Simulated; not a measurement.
Here is an input file for C₃H₂ClNSe, SMILES Clc1cc[se]n1. Write the same calculation for the Python package.

```yaml
crystal:
  periodic: [false, false, false]
  atoms:
    - { symbol: Cl, position_ang: [2.6695, -0.3751, -0.0587] }
    - { symbol: C, position_ang: [1.0248, 0.2253, -0.1358] }
    - { symbol: C, position_ang: [-0.0358, -0.5985, 0.186] }
    - { symbol: C, position_ang: [-1.3252, -0.1109, 0.1203] }
    - { symbol: Se, position_ang: [-1.1026, 1.7328, -0.4599] }
    - { symbol: "N", position_ang: [0.7945, 1.4963, -0.5108] }
    - { symbol: H, position_ang: [0.1388, -1.6232, 0.489] }
    - { symbol: H, position_ang: [-2.1642, -0.7467, 0.37] }
basis:
  gaussian: { orbitals: def2-SVP }
hamiltonian:
  xc: cam_b3lyp
output:
  forces: true
```

Launched from the shell:
```console
$ dft run input.yaml --threads 1 --pin off --max-ram 4096MiB --backend cpu --events-out ev --progress --plain --runs-dir out
Engine: dft, x86_64-unknown-linux-gnu
Functional definition: CAM-B3LYP
  parameter alpha = 0.19
  parameter beta = 0.46
  parameter omega = 0.33/bohr
  parameter ac = 0.81
  exchange = (1 - alpha - beta)*b88_x + beta*b88_x_sr(omega) + alpha*exact_x + beta*exact_x_lr(omega)
  correlation = (1 - ac)*vwn5_c + ac*lyp_c
1151 factors; integrals over basis functions are off by at most 1.4e-3 eV
288 factors; integrals over basis functions are off by at most 6.6e-6 eV
mean field evaluation 1: about -82484.1305 eV, gradient 4.9e1 eV
mean field evaluation 2: about -82479.9959 eV, gradient 6.5e1 eV
mean field evaluation 4: about -82489.8779 eV, gradient 5.9e0 eV
mean field evaluation 8: about -82490.1253 eV, gradient 6.7e-1 eV
mean field evaluation 16: about -82490.1273 eV, gradient 2.5e-4 eV
mean field -82490.12733719 eV, -3031.4562658252 hartree, gradient 3.6e-5 eV, S^2 0.000000; 0 other end points of the search recorded, 0 dependent functions left out
the calculation of the forces begins
reference -82490.12744765 eV, -3031.4562698847 hartree; 39, 39 occupied and 77, 77 virtual orbitals, 1151 factors
Total energy: -82490.12744765 eV, -3031.4562698847 hartree
Atom 0 at     2.669500    -0.375100    -0.058700 Å, force    -0.568561     0.325326    -0.062701 eV/Å
Atom 1 at     1.024800     0.225300    -0.135800 Å, force     0.874307     3.846096    -1.237228 eV/Å
Atom 2 at    -0.035800    -0.598500     0.186000 Å, force    -2.445185    -1.760928     0.699293 eV/Å
Atom 3 at    -1.325200    -0.110900     0.120300 Å, force     2.771304     1.448190    -0.624624 eV/Å
Atom 4 at    -1.102600     1.732800    -0.459900 Å, force     1.184694    -1.580657     0.407967 eV/Å
Atom 5 at     0.794500     1.496300    -0.510800 Å, force    -1.283712    -2.317172     0.794555 eV/Å
Atom 6 at     0.138800    -1.623200     0.489000 Å, force     0.107051    -0.333712     0.095539 eV/Å
Atom 7 at    -2.164200    -0.746700     0.370000 Å, force    -0.639899     0.372857    -0.072801 eV/Å
Dipole moment:    -0.570650    -0.318360     0.134821 e Å
```

`energy_c3h2clnse.py`:
```python
# -*- coding: utf-8 -*-
"""Single point of C3H2ClNSe."""

import dft as az
from ase import Atoms
import numpy as np
import pandas as pd

atoms = Atoms(["Cl", "C", "C", "C", "Se", "N", "H", "H"], positions=[
    [2.6695, -0.3751, -0.0587],
    [1.0248, 0.2253, -0.1358],
    [-0.0358, -0.5985, 0.186],
    [-1.3252, -0.1109, 0.1203],
    [-1.1026, 1.7328, -0.4599],
    [0.7945, 1.4963, -0.5108],
    [0.1388, -1.6232, 0.489],
    [-2.1642, -0.7467, 0.37],
])
c3h2clnse = az.Crystal.molecule_from_ase(atoms)

base = c3h2clnse.calculation()
base = base.basis(gaussian="def2-SVP")
base = base.functional("CAM-B3LYP")
base = base.forces()
outcome = base.run()
r = outcome.report

for key in ("converged", "free_energy_ev", "reference_energy_ev", "n_frozen", "n_occupied", "n_virtual"):
    print(f"{key:22s} {r[key]}")

state = r["mean_field"]["state"]
print(f"mean field: {state['energy']['hartree']:.7f} Ha, <S^2> = {abs(state['spin_squared']):.4f}, stability: {state.get('stability', {}).get('kind')}")

symbols = [site.symbol for site in c3h2clnse.cartesian_sites]
forces = np.array(r["forces_ev_ang"])
print("largest force", round(float(np.linalg.norm(forces, axis=1).max()), 4), "eV/A, rms", round(float(np.sqrt((forces ** 2).mean())), 4))

charges = r["charge_distribution"]
table = pd.DataFrame({"atom": symbols, "mulliken": charges["mulliken_charges_e"], "lowdin": charges["lowdin_charges_e"]})
print(table.round(3).to_string())
print("dipole (e A):", np.round(charges["dipole_moment_e_ang"], 4) + 0.0)
```

```console
$ python energy_c3h2clnse.py
converged              True
free_energy_ev         -82490.12744765423
reference_energy_ev    -82490.12744765423
n_frozen               0
n_occupied             [39, 39]
n_virtual              [77, 77]
mean field: -3031.4562699 Ha, <S^2> = 0.0000, stability: minimum
largest force 4.1337 eV/A, rms 1.4385
  atom  mulliken  lowdin
0   Cl    -0.066   0.244
1    C     0.074  -0.348
2    C     0.018  -0.133
3    C    -0.079  -0.109
4   Se     0.296   0.392
5    N    -0.296  -0.081
6    H     0.006   0.018
7    H     0.049   0.018
dipole (e A): [-0.5706 -0.3184  0.1348]
```

What to keep in mind:
- Total energies depend on the basis set; only differences at equal settings carry meaning.
- The geometry is a force-field or estimated start, not a minimum of this method, and the basis set is short of its limit.
- The Löwdin charges here are taken after orthogonalising the functions within each atom; they differ from plain Löwdin charges, and their signs can be unphysical.
- It ran for 9.4 s on 1 thread of Intel(R) Xeon(R) Platinum 8259CL CPU @ 2.50GHz (Skylake/Cascade Lake), with other jobs on the host, peak memory 0.43 GiB.

(A comment or docstring line of the script was reworded after the run, the code is as it ran; lines on the test bed's own set-up are left out of the output.)
